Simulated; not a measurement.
Runs of the program on CsLiCr2Te2S3. It takes space group P3m1 (No. 156, trigonal). The conventional cell has a = 3.604 Å, b = 3.604 Å, c = 19.067 Å, α = 90.00°, β = 90.00°, γ = 120.00°. Cs (site symmetry 3m) is surrounded by 3 S at 3.38 Å and 6 Cs at 3.60 Å and 3 Te at 3.77 Å. Li (site symmetry 3m) is surrounded by 6 S at 2.63 to 2.66 Å. Around Cr (site symmetry 3m) lie 3 S at 2.40 Å and 3 Te at 2.74 Å. Cr (site symmetry 3m) has 6 S at 2.43 to 2.45 Å as nearest neighbours. Around Te (site symmetry 3m) lie 6 Te at 3.60 Å and 3 Cs at 3.77 Å. Around Te (site symmetry 3m) lie 3 Cr at 2.74 Å. S (site symmetry 3m) is surrounded by 3 Cr at 2.45 Å and 3 Li at 2.63 Å. S (site symmetry 3m) is surrounded by 3 Cr at 2.40 Å and 3 Li at 2.66 Å. The cell was built by a generator and needn't be a form met in nature.

| task | level | cell | k mesh | cutoff (eV) | points for each segment of the path | gap on the mesh (eV) | pressure (GPa) | moment (μB) | relaxed volume (Å³/atom) | largest force (eV/Å) |
| --- | --- | --- | --- | --- | --- | --- | --- | --- | --- | --- |
| relaxation of cell and atoms | r2SCAN+rVV10 | relaxed | 6 × 6 × 1 | 500 | - | none | 0.0 | 5.99 | (a) | 0.01 |
| band structure | RPBE | as given | 9 × 9 × 2 | 420 | 10 | none | 2.1 | 5.65 | - | 0.14 |
| relaxation of cell and atoms | RPBE | relaxed | 6 × 6 × 1 | 420 | - | none | 0.0 | (b) | 26.54 | - |
| relaxation of cell and atoms | BLYP | relaxed | 6 × 6 × 1 | 420 | - | none | 0.0 | 5.68 | 28.46 | - |
| band structure | BLYP | as given | 9 × 9 × 2 | 420 | 10 | none | 3.7 | 5.65 | - | 0.30 |

Alike in all rows: potentials or basis built-in PAW; spin collinear, ferromagnetic start; smearing fermi-dirac 0.05 eV.

Task: Estimate the missing entries.

Result: (a) 22.60; (b) 5.73.

Caveats: only a ferromagnetic start was run, and an antiferromagnetic order may lie lower in energy; the PAW data sets come from PBE, with cores solved anew for the run's functional, which leaves a small shift of forces and pressure; the plane-wave basis is chosen anew once the cell has moved, so the energies of steps on either side of that aren't comparable (some runs); spin-orbit coupling is left out, which moves the levels of the heavy elements (some runs); the magnetic or orbital state may not be the lowest (some runs); the volume moved by over 15 % (some runs).

A k mesh can miss the band edges, and the runs leave out spin-orbit coupling on Cs, Te.

A gap of «none» marks a metal or a gap under the smearing width.

Runs at the PBE level aren't shown here.

Run times: 5 timed runs behind this (inputs of 9 atoms) took 17 s to 2.7 min of wall time each (median 56 s), on 8 threads of various AMD EPYC and Intel Xeon processors. Among them: RPBE band structure, 17 s; RPBE cell relaxation, 24 s; BLYP band structure, 56 s; BLYP cell relaxation, 86 s. Launch command: `dft run input.yaml --threads 8 --pin off --max-ram 20480MiB --backend cpu --events-out ev --progress --plain --runs-dir out`. The times give a sense of scale, and aren't a controlled comparison. The hosts were shared, so the times are rough. The program was a development build.
